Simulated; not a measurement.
**GeO2+ (quartet): the correlation ladder, cc-pVDZ**

The task here is to estimate one member of a computed series from the others.

Program: an electronic-structure code, Gaussian basis. Level of theory: cc-pVDZ, core rule «outside noble gas», up to 16 orbitals frozen. These are calculated values, not measurements.

To be run: UHF; CCSD(T) on ROHF; CCSD(T) on UHF; BCCD(T) on ROHF; CISD; CCSDT(Q) on ROHF; CCSDT(Q) on UHF; CASSCF and MRCISD+Q, 11 electrons in 10 orbitals; CASSCF and MRCISD+Q(relaxed), 11 electrons in 10 orbitals; CASSCF and NEVPT2, 11 electrons in 10 orbitals.

21 further runs of the same task are left out: 9 that didn't finish, 12 set aside as unsound or not needed.

## The system

The geometry is a PBE0/def2-TZVP stationary point (not a proven minimum) of the parent state, kept for this charge and spin. No spin-orbit coupling is included. The filled d shell of Ge may be among the frozen orbitals whatever the setting's name suggests; the logs give the count.

3 atoms, charge 1, spin multiplicity 4.

Atoms are counted from 1 here; the program's logs count them from 0.

Bond lengths: O1–Ge2 1.738 Å, Ge2–O3 1.738 Å. Angles: O1–Ge2–O3 102.2°.

Set-up of the first run:

in.yaml reads:

```yaml
crystal:
  periodic: [false, false, false]
  atoms:
    - {symbol: O, position_ang: [0.000000, -0.757817, 1.351907]}
    - {symbol: Ge, position_ang: [0.000000, 0.333827, 0.000000]}
    - {symbol: O, position_ang: [0.000000, -0.757817, -1.351907]}
basis:
  gaussian: {orbitals: cc-pVDZ}
total_charge: 1
magnetization: {spin_polarized: true, initial_magnetization: 3}
hamiltonian: {xc: hf}
output: {orbitals: {seedname: orbitals}}
```

The run is started by

```sh
$ dft run in.yaml --threads 1 --pin off --events-out ev --progress --plain --max-ram 2393MiB
```

Steps of the session up to this table: UHF; CCSD(T) on ROHF; CCSD(T) on UHF; BCCD(T) on ROHF; CISD; CCSDT(Q) on ROHF; CCSDT(Q) on UHF; CASSCF and MRCISD+Q, 11 electrons in 10 orbitals; CASSCF and MRCISD+Q(relaxed), 11 electrons in 10 orbitals; CASSCF and NEVPT2, 11 electrons in 10 orbitals.

One of the session's tables, all rows but one given; the rest of the session is left out.

| method | from RCCSDT(Q) (kJ/mol) |
| --- | --- |
| RMP2 | -74.7 |
| UMP2 | +214.5 |
| RCCSD | +126.0 |
| UCCSD | +104.0 |
| RCCSD(T) | ? |
| UCCSD(T) | +27.0 |
| BCCD(T) | +32.1 |
| RCCSDT | +29.6 |
| UCCSDT | +23.1 |
| RCCSDT(Q) | 0 |
| UCCSDT(Q) | +1.2 |
| CASSCF valence | +797.6 |
| NEVPT2 valence | +113.9 |
| MRCISD valence | +70.8 |
| MRCISD+Q valence | +12.8 |
| MRCISD+Q(relaxed) valence | +7.5 |

Q: Estimate the row for RCCSD(T) from the others.

As computed: from RCCSDT(Q) (kJ/mol): +32.4. In the column «from RCCSDT(Q) (kJ/mol)» it lies between BCCD(T) (+32.1) and MRCISD valence (+70.8).

Not comparable, so not listed: CISD (they don't share determinant, frozen orbitals or solution with the rows shown, or repeat one).

To keep in mind: The report flags that the cluster equations may have other roots. Left out of the table: ROHF, UHF (another determinant or state than the rows shown). The program flags RCCSD(T), UCCSD(T), BCCD(T), RCCSDT(Q), UCCSDT(Q) as in doubt, so the zero of the table is itself unsure. Warnings: coupled cluster took another determinant than the lowest; large T1 diagnostic. Restricted and unrestricted rows rest on different reference determinants; where their highest levels disagree by more than a few hundredths of an eV, they describe different states and don't form one ladder. Warnings in the runs' records: large orbital response.

Timing: 10 timed runs behind this (inputs of 3 atoms) took 7 s to 2.8 min of wall time each (median 32 s), on one thread of Arm Neoverse V1. Of these: BCCD(T)/cc-pVDZ, 31 s; CCSD(T)/cc-pVDZ (2 runs), 34 to 67 s each; CCSDT(Q)/cc-pVDZ (2 runs), 2.5 to 2.8 min each. Each time covers all that its run computed. The hosts were shared with other jobs. The program was a development build.
